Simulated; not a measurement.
# AlW: the cost of one run

All numbers below are computed with an electronic-structure code (DFT r2SCAN, scalar-relativistic, plane waves, PAW).

### 1 The system as given

The cell holds 16 atoms (Al8W8): a = 6.971 Å, b = 6.971 Å, c = 6.971 Å, α = 109.47°, β = 109.47°, γ = 109.47°.

The sites of an ideal fcc lattice, at a guessed lattice constant, take 8 Al, 8 W (sublattices apart by semicolons), with a shake of 0.02 Å. Warren-Cowley parameters of the first shell (negative: unlike neighbours preferred): Al-W +0.00. In a cell this small the draw can fall short of the order aimed at.

Structure file:

```
Al W
1.0
    -4.02485    4.02485   -4.02485
     4.02485    4.02485    4.02485
     4.02485   -4.02485   -4.02485
Al W
8 8
Direct
  0.24683 0.99730 0.74748
  0.49990 0.99617 0.50024
  0.25303 0.25223 0.49761
  0.49833 0.74809 0.74519
  0.50398 0.25280 0.24653
  0.00250 0.00260 0.00789
  0.24862 0.49672 0.24634
  0.74949 0.24972 0.00130
  0.00386 0.25044 0.75025
  0.75083 0.49847 0.75339
  0.00118 0.49747 0.50133
  0.74650 0.99892 0.24576
  0.75266 0.74831 0.49985
  0.99722 0.75299 0.24821
  0.50363 0.50211 0.99949
  0.24442 0.74033 0.99310
```

### 2 Relaxing on a coarse mesh

A cheap relaxation: coarse mesh, no symmetry, loose thresholds.

File input.yaml:

```yaml
crystal:
  lattice:
    - [-4.02484536, 4.02484536, -4.02484536]
    - [4.02484536, 4.02484536, 4.02484536]
    - [4.02484536, -4.02484536, -4.02484536]
  atoms:
    - { symbol: Al, position: [0.2468317788, 0.9972995651, 0.7474809967] }
    - { symbol: Al, position: [0.4999019296, 0.9961680722, 0.500238493] }
    - { symbol: Al, position: [0.2530288434, 0.2522293045, 0.4976130496] }
    - { symbol: Al, position: [0.49833146, 0.7480919262, 0.7451865543] }
    - { symbol: Al, position: [0.503977245, 0.2527991419, 0.2465270786] }
    - { symbol: Al, position: [0.0025023533, 0.0025993654, 0.0078919416] }
    - { symbol: Al, position: [0.2486150483, 0.4967184637, 0.2463383891] }
    - { symbol: Al, position: [0.7494884207, 0.249718822, 0.0012961118] }
    - { symbol: W, position: [0.0038609357, 0.2504403384, 0.7502454931] }
    - { symbol: W, position: [0.7508324495, 0.4984739287, 0.7533877313] }
    - { symbol: W, position: [0.0011779968, 0.4974738019, 0.5013329684] }
    - { symbol: W, position: [0.7465026019, 0.998915594, 0.245759396] }
    - { symbol: W, position: [0.7526583859, 0.7483112169, 0.4998512399] }
    - { symbol: W, position: [0.9972150446, 0.7529945013, 0.2482078971] }
    - { symbol: W, position: [0.5036269535, 0.5021102254, 0.999493467] }
    - { symbol: W, position: [0.2444216819, 0.7403314906, 0.9931034825] }
  symmetry: { detect: false }
basis:
  ecutwfc: 500
kpoints:
  mp_grid: { grid: [2, 2, 2], shift: [0.5, 0.5, 0.5] }
hamiltonian:
  xc: r2scan
scf:
  occupations: { method: gaussian, width: 0.1 }
  lower_state_search: "off"
output:
  forces: true
  stress: true
  eigenvalues: true
relax:
  adjacent_minimum: "off"
  f_tol: 0.04
  max_steps: 50
  cell: { stress_tol: 0.3 }
```

Command:

```
$ dft run input.yaml --threads 4 --pin off --max-ram 9216MiB --backend cpu --events-out ev --progress --plain --runs-dir out
```

**Question.** How long does this run take on 4 threads of Intel Xeon Platinum 8488C (Sapphire Rapids), shared host, and how much memory does it need?

About 2.1 min, with a peak of 1.4 GiB.
